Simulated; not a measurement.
Working through vertical energies of changing the electron count of BrGa

Program: an electronic-structure code through its Python package.

Typed at the interpreter:
```pycon
>>> import dft as az
>>> from ase import Atoms
>>> def energy(molecule, charge=0, unpaired=0):
...     calc = molecule.calculation().basis(gaussian="def2-SVPD").correlation("CCSD(T)")
...     if charge:
...         calc = calc.charge(charge)
...     if unpaired:
...         calc = calc.spin("collinear", total=unpaired)
...     return calc.run(threads=1).report["free_energy_ev"]
...
>>> atoms = Atoms(["Ga", "Br"], positions=[
...     (0.0, 0.0, 0.0),
...     (0.0, 0.0, 2.32),
... ])
>>> brga = az.Crystal.molecule_from_ase(atoms)
>>> # total-energy differences at one geometry
>>> parent = energy(brga, 0, 0)
>>> cation = energy(brga, 1, 1)
>>> print(f"E(N)   = {parent:.5f} eV")
E(N)   = -122331.94409 eV
>>> print(f"E(N-1) = {cation:.5f} eV  (1 unpaired)")
E(N-1) = -122322.55770 eV  (1 unpaired)
>>> print(f"vertical ionisation energy {cation - parent:.3f} eV")
vertical ionisation energy 9.386 eV
>>> anion = energy(brga, -1, 1)
>>> print(f"E(N+1) = {anion:.5f} eV  (1 unpaired)")
E(N+1) = -122331.80267 eV  (1 unpaired)
>>> print(f"vertical electron affinity {parent - anion:.3f} eV" + ("" if anion < parent else " (unbound in this basis)"))
vertical electron affinity -0.141 eV (unbound in this basis)
>>> print(f"fundamental gap IP - EA = {cation + anion - 2 * parent:.3f} eV")
fundamental gap IP - EA = 9.528 eV
```

At this unrelaxed geometry removing an electron costs 9.39 eV and an added one is unbound in this basis (by 0.14 eV).

Notes:
- Total energies depend on the basis set; only differences at equal settings carry meaning.
- The geometry is a force-field or estimated start, not a minimum of this method, and the basis set is short of its limit. All parts are taken at fixed geometry, without zero-point energy. At an unrelaxed start these energies can be a whole eV from those at the minimum, and a small affinity can change sign.
- The spin state was assumed, and another may lie lower.
- A negative electron affinity means that the anion is unbound here; its size hangs on the basis and tends to about zero as the basis grows, and so does its part in any gap built on it.
- It ran for 59 s on 1 thread of Arm Neoverse V2, on a shared host, peak memory 0.47 GiB.
